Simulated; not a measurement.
# Sc3Ru: from a guess to a relaxed structure

Aim: relax a trial structure of Sc3Ru and see where it ends.

Computed with an electronic-structure code (DFT PBE, scalar-relativistic, plane waves, PAW, unless a step's input says otherwise).

## Step 1: The system as given

The structure is cubic, space group Im-3m (No. 229). The conventional cell has a = 5.432 Å, b = 5.432 Å, c = 5.432 Å, α = 90.00°, β = 90.00°, γ = 90.00°. Sc (site symmetry 4/mmm) is surrounded by 4 Sc at 2.72 Å and 2 Ru at 2.72 Å. Ru (site symmetry m-3m) is surrounded by 6 Sc at 2.72 Å.

Coordinates:

```xyz
4
Lattice="-2.7158 2.7158 2.7158 2.7158 -2.7158 2.7158 2.7158 2.7158 -2.7158" Properties=species:S:1:pos:R:3 pbc="T T T"
Sc    2.7158    0.0000    0.0000
Sc    0.0000    2.7158    0.0000
Sc    0.0000    0.0000    2.7158
Ru    0.0000    0.0000    0.0000
```

Recipe of the guess: random cell by space group and Wyckoff sites (Im-3m, No. 229). Lengths come from tabulated atomic sizes and are only a guess.

## Step 2: Probe: one point on a coarse mesh

File input.yaml:

```yaml
crystal:
  lattice:
    - [-2.71577383, 2.71577383, 2.71577383]
    - [2.71577383, -2.71577383, 2.71577383]
    - [2.71577383, 2.71577383, -2.71577383]
  atoms:
    - { symbol: Sc, position: [0.0, 0.5, 0.5] }
    - { symbol: Sc, position: [0.5, 0.0, 0.5] }
    - { symbol: Sc, position: [0.5, 0.5, 0.0] }
    - { symbol: Ru, position: [0.0, 0.0, 0.0] }
basis:
  ecutwfc: 420
kpoints:
  mp_grid: { grid: [4, 4, 4] }
hamiltonian:
  xc: pbe
scf:
  occupations: { method: gaussian, width: 0.1 }
  lower_state_search: "off"
output:
  forces: true
  stress: true
  eigenvalues: true
```

On the command line:

```bash
dft run input.yaml --threads 1 --pin off --max-ram 2560MiB --backend cpu --events-out ev --progress --plain --runs-dir out
```

What it wrote, shortened:

```text
[...]
SCF converged after 6 iterations
Free energy (F): -12283.884253 eV
[...]
E sigma→0 (E₀):  -12283.875999 eV
Entropy (-TS):   -0.016508 eV (-4.127 meV/atom)
Fermi energy:    12.511232 eV
[...]
--- Forces (eV/Å), atoms counted from 1 ---
  atom   1  Sc     0.00000000    -0.00000000    -0.00000000
  atom   2  Sc     0.00000000     0.00000000     0.00000000
  atom   3  Sc     0.00000000    -0.00000000    -0.00000000
  atom   4  Ru    -0.00000000     0.00000000     0.00000000
[...]
--- Stress (GPa, compression-positive) ---
        3.582257       0.000000      -0.000000
       -0.000000       3.582257       0.000000
        0.000000      -0.000000       3.582257
  P = ⅓ Tr σ = 3.5823 GPa (35.823 kbar)
--- Band table (eV; the first three rows and the last of 8) ---
[...]
```

It took 1.5 s on 1 thread of Intel Xeon at 2.70GHz, shared host; peak memory 0.35 GiB.

From the probe: pressure 3.6 GPa, largest force 0.00 eV/Å, gap on this mesh none (metal). A cheap, loose relaxation comes first.

## Step 3: A loose first relaxation

Edit input.yaml of step 2 so:

```diff
@@ -23 +23,6 @@
   eigenvalues: true
+relax:
+  adjacent_minimum: "off"
+  f_tol: 0.04
+  max_steps: 70
+  cell: { stress_tol: 0.4 }
```

On the command line:

```bash
dft run input.yaml --threads 1 --pin off --max-ram 2560MiB --backend cpu --events-out ev --progress --plain --runs-dir out
```

What it wrote:

```text
Warning: RAYON_NUM_THREADS=1 ignored (pool sized by the plan → 1); use --threads N
Engine: dft, x86_64-unknown-linux-gnu
Pseudopotentials: kind: paw
Pseudopotential: Sc, paw, valence charge 11, recommended cutoff 420 eV (normal), Sc.paw
Pseudopotential: Ru, paw, valence charge 16, recommended cutoff 420 eV (normal), Ru.paw
Functional definition: PBE
  parameter kappa = 0.804
  parameter beta = 0.06672455060314922
  exchange = pbe_x(kappa = kappa, mu = beta*pi^2/3)
  correlation = pbe_c(beta = beta)
Crystal: 4 atoms, lattice volume = 80.120 Å³
Basis set: ecut = 420 eV, 1553 PW (Γ), exchange–correlation on 64×64×64 points (8 copies of the dense FFT grid, shifted against one another)
Bands: 30, of which v1, the nominal top of the filled ones, is band 25 counted from 1 (24 counted from 0)
Symmetry: 48 space group operations
Space group: Im-3m (ITA 229), of the structure as read, at distance tolerance 4.3e-5 Å
k-points: 8 of 64
Non-local potential: Sc, projectors of the file, l = 0: 3, l = 1: 2, l = 2: 3, l = 3: 1
Non-local potential: Ru, projectors of the file, l = 0: 3, l = 1: 2, l = 2: 2, l = 3: 1
PAW form: soft (Blöchl's): semilocal exchange-correlation on the pseudo side does not see the compensation charge
PAW one-centre angular grid: Sc, 590 points (default); XC on 64 Gauss nodes
PAW one-centre angular grid: Ru, 590 points (default); XC on 64 Gauss nodes
Initial density: superposition of atomic densities (neutral atoms: chi_scale 0, normalization atom), corrected by the library's trained network
Initial wavefunctions: pseudopotential atomic-orbital guess
Functional: x = pbe(κ = 0.804, μ = 0.2195149727645171), c = pbe(β = 0.06672455060314922)
SCF iter   1: F=—  HF=-12283.895699 eV  |F-HF|=—  |Δ(HF+E_count)|=         —  Δρ=9.77e-3  dr2=1.54e-1  ethr=1.77e-3  ⟨swp⟩=3.4  Hψ=753  notcnv=0
preconditioner: auto → Resta (q_TF=auto, 2.514 Å⁻¹)  ε∞=36.6  [insulator: Δε(μ)=0.157 eV  Ē_g=2.867 eV  σ=0.100 eV  W_gap=0.66  n_scr=18 (ndim 8)  ℏωp=17.1 eV  f_vac=0.000  D(μ)=3.64/eV (n_scr^D=42)  ε∞_Penn≈36.6]
SCF iter   2: F=—  HF=-12283.885225 eV  |F-HF|=—  |Δ(HF+E_count)|=   1.05e-2  Δρ=3.20e-3  dr2=1.57e-2  ethr=3.14e-4  ⟨swp⟩=1.0  Hψ=304  notcnv=0
SCF iter   3: F=—  HF=-12283.884207 eV  |F-HF|=—  |Δ(HF+E_count)|=   1.02e-3  Δρ=7.61e-4  dr2=4.32e-4  ethr=3.21e-5  ⟨swp⟩=1.8  Hψ=260  notcnv=0
SCF iter   4: F=—  HF=-12283.884249 eV  |F-HF|=—  |Δ(HF+E_count)|=   4.23e-5  Δρ=1.42e-4  dr2=1.05e-5  ethr=8.82e-7  ⟨swp⟩=2.1  Hψ=323  notcnv=0
SCF iter   5: F=—  HF=-12283.884253 eV  |F-HF|=—  |Δ(HF+E_count)|=   3.77e-6  Δρ=2.99e-5  dr2=6.04e-7  ethr=2.13e-8  ⟨swp⟩=2.4  Hψ=379  notcnv=0
SCF iter   6: F=-12283.884253 eV  HF=-12283.884253 eV  |F-HF|=2.79e-8  |Δ(HF+E_count)|=   1.12e-7  Δρ=6.84e-6  dr2=5.06e-8  ethr=2.04e-10  ⟨swp⟩=6.2  Hψ=1007  notcnv=0
SCF 1 converged in 6 iterations: F = -12283.884253 eV  dr2 = 5.06e-8
relax step   1: F+E_penalty+E_count = -12283.88425317 eV  Δ(F+E_penalty+E_count) = +0.000e0 eV  max|allowed force component| = 9.993e-29 eV/Å  Δτ_max = 0.0000 Å  P = +3.582 GPa  Ω = 80.120 Å³  (6 SCF iters, dr2 threshold 1.00e-7 eV, accepted)
Crystal: 4 atoms, lattice volume = 85.771 Å³
Basis set: ecut = 420 eV, 1721 PW (Γ), exchange–correlation on 64×64×64 points (8 copies of the dense FFT grid, shifted against one another)
Initial density: handed on by an earlier stage of this run
Initial wavefunctions: those handed on with the density
iter 1 solved again at ethr=1.63e-3 eV; its pass at ethr=3.10e-3 eV (dr2=8.01e-1 eV) is discarded
SCF iter   1: F=—  HF=-12283.987660 eV  |F-HF|=—  |Δ(HF+E_count)|=         —  Δρ=2.00e-2  dr2=8.08e-1  ethr=1.63e-3  ⟨swp⟩=1.0  Hψ=1158  notcnv=0
preconditioner: auto → Kerker (q_TF=auto, 2.485 Å⁻¹)  [metal: Δε(μ)=0.082 eV  Ē_g=2.745 eV  σ=0.100 eV  W_gap=0.42  n_scr=18 (ndim 8)  ℏωp=16.5 eV  f_vac=0.000  D(μ)=5.00/eV (n_scr^D=54)]
SCF iter   2: F=—  HF=-12283.927998 eV  |F-HF|=—  |Δ(HF+E_count)|=   5.97e-2  Δρ=5.39e-3  dr2=6.60e-2  ethr=1.63e-3  ⟨swp⟩=1.8  Hψ=278  notcnv=0
preconditioner: auto → Resta (q_TF=auto, 2.485 Å⁻¹)  ε∞=39.3  [insulator: Δε(μ)=0.138 eV  Ē_g=2.671 eV  σ=0.100 eV  W_gap=0.61  n_scr=18 (ndim 8)  ℏωp=16.5 eV  f_vac=0.000  D(μ)=4.23/eV (n_scr^D=42)  ε∞_Penn≈39.3]
SCF iter   3: F=—  HF=-12283.922907 eV  |F-HF|=—  |Δ(HF+E_count)|=   5.09e-3  Δρ=1.35e-3  dr2=1.18e-3  ethr=1.35e-4  ⟨swp⟩=2.0  Hψ=267  notcnv=0
SCF iter   4: F=—  HF=-12283.922833 eV  |F-HF|=—  |Δ(HF+E_count)|=   7.38e-5  Δρ=2.31e-4  dr2=3.97e-5  ethr=2.40e-6  ⟨swp⟩=2.0  Hψ=443  notcnv=0
SCF iter   5: F=—  HF=-12283.922869 eV  |F-HF|=—  |Δ(HF+E_count)|=   3.67e-5  Δρ=6.56e-5  dr2=3.38e-6  ethr=8.10e-8  ⟨swp⟩=1.9  Hψ=328  notcnv=0
SCF iter   6: F=—  HF=-12283.922870 eV  |F-HF|=—  |Δ(HF+E_count)|=   3.63e-7  Δρ=2.12e-5  dr2=7.66e-7  ethr=8.16e-10  ⟨swp⟩=5.9  Hψ=1029  notcnv=0
SCF iter   7: F=-12283.922870 eV  HF=-12283.922870 eV  |F-HF|=1.43e-9  |Δ(HF+E_count)|=   3.41e-8  Δρ=2.50e-6  dr2=4.20e-9  ethr=8.16e-10  ⟨swp⟩=3.5  Hψ=696  notcnv=0
SCF 2 converged in 7 iterations: F = -12283.922870 eV  dr2 = 4.20e-9
relax step   2: F+E_penalty+E_count = -12283.92286970 eV  Δ(F+E_penalty+E_count) = -3.862e-2 eV  max|allowed force component| = 2.124e-29 eV/Å  Δτ_max = 0.0000 Å  P = -1.086 GPa  Ω = 85.771 Å³  energy of the carried Pulay correction = -1.163e-3 eV  (7 SCF iters, dr2 threshold 4.00e-7 eV, accepted)
Crystal: 4 atoms, lattice volume = 84.386 Å³
Basis set: ecut = 420 eV, 1601 PW (Γ), exchange–correlation on 64×64×64 points (8 copies of the dense FFT grid, shifted against one another)
iter 1 solved again at ethr=9.80e-5 eV; its pass at ethr=3.10e-3 eV (dr2=4.80e-2 eV) is discarded
SCF iter   1: F=—  HF=-12283.931663 eV  |F-HF|=—  |Δ(HF+E_count)|=         —  Δρ=4.87e-3  dr2=4.69e-2  ethr=9.80e-5  ⟨swp⟩=1.5  Hψ=1114  notcnv=0
preconditioner: auto → Resta (q_TF=auto, 2.492 Å⁻¹)  ε∞=40.4  [insulator: Δε(μ)=0.192 eV  Ē_g=2.654 eV  σ=0.100 eV  W_gap=0.73  n_scr=18 (ndim 8)  ℏωp=16.7 eV  f_vac=0.000  D(μ)=4.10/eV (n_scr^D=42)  ε∞_Penn≈40.4]
SCF iter   2: F=—  HF=-12283.928534 eV  |F-HF|=—  |Δ(HF+E_count)|=   3.13e-3  Δρ=1.47e-3  dr2=4.66e-3  ethr=9.57e-5  ⟨swp⟩=1.4  Hψ=243  notcnv=0
SCF iter   3: F=—  HF=-12283.928189 eV  |F-HF|=—  |Δ(HF+E_count)|=   3.44e-4  Δρ=3.27e-4  dr2=9.05e-5  ethr=9.51e-6  ⟨swp⟩=1.9  Hψ=264  notcnv=0
SCF iter   4: F=—  HF=-12283.928206 eV  |F-HF|=—  |Δ(HF+E_count)|=   1.62e-5  Δρ=5.54e-5  dr2=2.29e-6  ethr=1.85e-7  ⟨swp⟩=2.0  Hψ=415  notcnv=0
iter 5 did not close the SCF: its close was put off for the readings that it lacked (scf_convergence_deferred on its scf_iter line)
SCF iter   5: F=-12283.928206 eV  HF=-12283.928206 eV  |F-HF|=1.21e-7  |Δ(HF+E_count)|=   4.38e-7  Δρ=1.50e-5  dr2=2.26e-7  ethr=4.67e-9  ⟨swp⟩=2.6  Hψ=401  notcnv=0
SCF iter   6: F=-12283.928206 eV  HF=-12283.928206 eV  |F-HF|=6.47e-9  |Δ(HF+E_count)|=   1.46e-8  Δρ=2.91e-6  dr2=1.15e-8  ethr=4.62e-10  ⟨swp⟩=2.2  Hψ=815  notcnv=0
SCF 3 converged in 6 iterations: F = -12283.928206 eV  dr2 = 1.15e-8
relax step   3: F+E_penalty+E_count = -12283.92820615 eV  Δ(F+E_penalty+E_count) = -5.336e-3 eV  max|allowed force component| = 1.877e-29 eV/Å  Δτ_max = 0.0000 Å  P = -0.072 GPa  Ω = 84.386 Å³  energy of the carried Pulay correction = -8.854e-4 eV  (6 SCF iters, dr2 threshold 4.00e-7 eV, accepted)
Initial wavefunctions: pseudopotential atomic-orbital guess (no wavefunctions were taken with the density)
iter 1 solved again at ethr=4.48e-8 eV; its pass at ethr=3.10e-3 eV (dr2=2.20e-5 eV) is discarded
SCF iter   1: F=—  HF=-12283.928952 eV  |F-HF|=—  |Δ(HF+E_count)|=         —  Δρ=1.05e-4  dr2=8.75e-7  ethr=4.48e-8  ⟨swp⟩=3.4  Hψ=1489  notcnv=0
preconditioner: auto → Resta (q_TF=auto, 2.492 Å⁻¹)  ε∞=39.8  [insulator: Δε(μ)=0.173 eV  Ē_g=2.677 eV  σ=0.100 eV  W_gap=0.69  n_scr=18 (ndim 8)  ℏωp=16.7 eV  f_vac=0.000  D(μ)=3.96/eV (n_scr^D=42)  ε∞_Penn≈39.8]
SCF iter   2: F=—  HF=-12283.928980 eV  |F-HF|=—  |Δ(HF+E_count)|=   2.82e-5  Δρ=5.48e-5  dr2=2.41e-7  ethr=1.79e-9  ⟨swp⟩=2.4  Hψ=423  notcnv=0
SCF iter   3: F=—  HF=-12283.928984 eV  |F-HF|=—  |Δ(HF+E_count)|=   3.75e-6  Δρ=3.16e-6  dr2=3.89e-9  ethr=4.91e-10  ⟨swp⟩=3.0  Hψ=441  notcnv=0
iter 4 did not close the SCF: its close was put off for the readings that it lacked (scf_convergence_deferred on its scf_iter line)
SCF iter   4: F=-12283.928984 eV  HF=-12283.928984 eV  |F-HF|=6.91e-11  |Δ(HF+E_count)|=   2.74e-9  Δρ=5.51e-7  dr2=1.79e-10  ethr=7.93e-12  ⟨swp⟩=2.0  Hψ=285  notcnv=0
iter 5 did not close the SCF: its close was put off for the readings that it lacked (scf_convergence_deferred on its scf_iter line)
SCF iter   5: F=-12283.928984 eV  HF=-12283.928984 eV  |F-HF|=3.64e-12  |Δ(HF+E_count)|=  1.04e-10  Δρ=1.70e-7  dr2=3.09e-11  ethr=1.00e-12  ⟨swp⟩=1.1  Hψ=241  notcnv=0
SCF iter   6: F=-12283.928984 eV  HF=-12283.928984 eV  |F-HF|=0.00e0  |Δ(HF+E_count)|=  3.64e-12  Δρ=3.22e-8  dr2=1.06e-12  ethr=1.00e-12  ⟨swp⟩=2.8  Hψ=683  notcnv=0
SCF 4 converged in 6 iterations: F = -12283.928984 eV  dr2 = 1.06e-12
relax step   4: F+E_penalty+E_count = -12283.92898371 eV  Δ(F+E_penalty+E_count) = -7.776e-4 eV  max|allowed force component| = 1.967e-29 eV/Å  Δτ_max = 0.0000 Å  P = -0.079 GPa  Ω = 84.386 Å³  stress off target by 7.86e-2 GPa  SCF on the basis re-selected at this cell (its energy is not comparable with the rows above)  (6 SCF iters)
basis re-selected at this cell: Δ(F+E_penalty+E_count) = -7.776e-4 eV, ΔP = -0.007 GPa vs the last step (what re-selecting the basis moved, of the pressure what is left beyond the Pulay correction that the steps carried, after the strain that the cell walked since its last selection, with what the two solves' SCF thresholds leave and, on support functions, any second-order correction that the steps lacked; it is no measure of the basis error at this ecutwfc). This SCF's stress stands 7.86e-2 GPa from its target on what of the cell is left free (relax.cell.stress_tol is 4.00e-1 GPa) and its largest allowed force component is 1.97e-29 eV/Å (relax.f_tol is 4.00e-2 eV/Å): within both
SCF converged after 6 iterations
Free energy (F): -12283.928984 eV
Harris-Foulkes:  -12283.928984 eV  (|F-HF|=0.00e0)
Internal energy: -12283.909171 eV  (E = F + TS)
E sigma→0 (E₀):  -12283.919078 eV
Entropy (-TS):   -0.019812 eV (-4.953 meV/atom)
Fermi energy:    11.741690 eV
--- Per-component energies (eV) ---
  E_band       = -646.408455
  E_kinetic    = 1303.118361
  E_local      = -4339.084783  (includes V_loc(G=0)·N_el)
  E_nonlocal   = 600.690454
  E_hartree    = 1495.407152
  E_xc         = -503.067160
  E_vxc        = -626.006149  (∫ρ·V_xc dr)
  E_paw        = -6330.972071  (= ΣΔE_a)
  E_vpaw       = -575.940505  (= ΣTr[D̂ρ^β])
  E_aug_tail   = -0.000149  (compensation charges beyond the density's cutoff)
  E_ewald      = -4510.000976
  E_smearing   = -0.019812  (= −TS)
  E_closure    = 0.000000  (closes the sum)
  Σ components = -12283.928984   (vs F -12283.928984, Δ=0.00e0)
--- Forces (eV/Å), atoms counted from 1 ---
  atom   1  Sc     0.00000000    -0.00000000     0.00000000
  atom   2  Sc     0.00000000     0.00000000     0.00000000
  atom   3  Sc     0.00000000    -0.00000000     0.00000000
  atom   4  Ru    -0.00000000     0.00000000     0.00000000
  max |Σ_I F_I| component: 5.87e-29 eV/Å
--- Stress (GPa, compression-positive) ---
       -0.078617      -0.000000      -0.000000
       -0.000000      -0.078617      -0.000000
       -0.000000      -0.000000      -0.078617
  P = ⅓ Tr σ = -0.0786 GPa (-0.786 kbar)
--- Band table (eV; the first three rows and the last of 8) ---
  k-point 0: bands = ["-59.9806", "-37.6842", "-37.4808", "-37.4808", "-30.0154", "-30.0154", "-30.0154", "-16.7478", "-16.7478", "-16.7478", "-16.1058", "-16.1058", "-16.1058", "-15.8403", "-15.8403", "-15.8403", "6.4349", "8.8705", "8.8705", "8.8705", "9.7286", "9.7286", "11.5511", "11.5511", "11.9427", "13.0065", "13.0065", "13.0065", "14.9213", "14.9213"]
  k-point 1: bands = ["-59.9805", "-37.6585", "-37.5070", "-37.4823", "-30.0156", "-30.0132", "-30.0130", "-16.7505", "-16.6280", "-16.6198", "-16.1337", "-16.1163", "-16.1000", "-15.9728", "-15.9637", "-15.8468", "7.1643", "9.1714", "9.2800", "9.3372", "9.8721", "10.1142", "11.4355", "11.8720", "11.9552", "12.2101", "12.7029", "12.8464", "13.7125", "14.3660"]
  k-point 2: bands = ["-59.9805", "-37.6166", "-37.5496", "-37.4839", "-30.0157", "-30.0109", "-30.0105", "-16.7531", "-16.3458", "-16.3165", "-16.3134", "-16.3128", "-16.1127", "-16.0938", "-16.0795", "-15.8536", "8.6430", "9.0846", "9.5540", "10.0958", "10.5819", "10.6279", "10.7115", "10.9666", "11.6585", "12.4740", "12.5841", "12.8205", "13.2814", "13.3663"]
  k-point 7: bands = ["-59.9805", "-37.6131", "-37.6131", "-37.4189", "-30.0161", "-30.0161", "-30.0161", "-16.7707", "-16.7707", "-16.7707", "-16.0801", "-16.0801", "-16.0801", "-15.8518", "-15.8518", "-15.8518", "9.4077", "9.4077", "9.7502", "10.0251", "10.0251", "10.0251", "10.9366", "10.9366", "11.6234", "11.6796", "11.6796", "11.6796", "12.9334", "12.9334"]
--- Relaxed structure (3 steps of the walk, 3 accepted, 1 SCFs on fresh bases) ---
  F+E_penalty+E_count = -12283.92898371 eV   max|allowed force component| = 1.967e-29 eV/Å   (the final SCF, on the basis selected at the relaxed cell)
  cell:  # Å, volume = 84.3859 Å³
    - [-2.7631430957895726, 2.7631430957895726, 2.7631430957895726]
    - [2.7631430957895726, -2.7631430957895726, 2.7631430957895726]
    - [2.7631430957895726, 2.7631430957895726, -2.7631430957895726]
  atoms:
    - { symbol: Sc, position: [2.353202460758735e-34, 0.5, 0.5] }
    - { symbol: Sc, position: [0.5, -8.347036867859178e-34, 0.5] }
    - { symbol: Sc, position: [0.5, 0.5, -3.536654679933176e-35] }
    - { symbol: Ru, position: [-5.968799826480944e-34, 2.1215833046584148e-33, 9.219136365641396e-34] }
```

It took 6.8 s on 1 thread of Intel Xeon at 2.70GHz, shared host; peak memory 0.37 GiB.

Relaxation path:

```csv
step,energy from step 1 (eV/cell),largest force component (eV/Å),pressure (GPa),volume (Å³)
1,0.0000,0.0000,3.58,80.12
2,-0.0386,0.0000,-1.09,85.77
3,-0.0440,0.0000,-0.07,84.39
4,-0.0447,0.0000,-0.08,84.39
```

Step 1 is the start. Step 4 repeats the geometry before it on a plane-wave basis chosen anew for that cell, so its energy need not be comparable with the rows above.

Lengths and angles in the start's conventional setting:

|  | before | after | change |
| --- | --- | --- | --- |
| a (Å) | 5.432 | 5.526 | +1.7 % |
| b (Å) | 5.432 | 5.526 | +1.7 % |
| c (Å) | 5.432 | 5.526 | +1.7 % |
| volume (Å³/atom) | 20.03 | 21.10 | +5.3 % |
| shortest distance (Å) | 2.716 | 2.763 | +1.7 % |
| space group (0.01 Å) | Im-3m | Im-3m | same |

Forces and stress were held to the start's 48 operations: a distortion of lower symmetry was not tested.

[end of part 1 of 2]
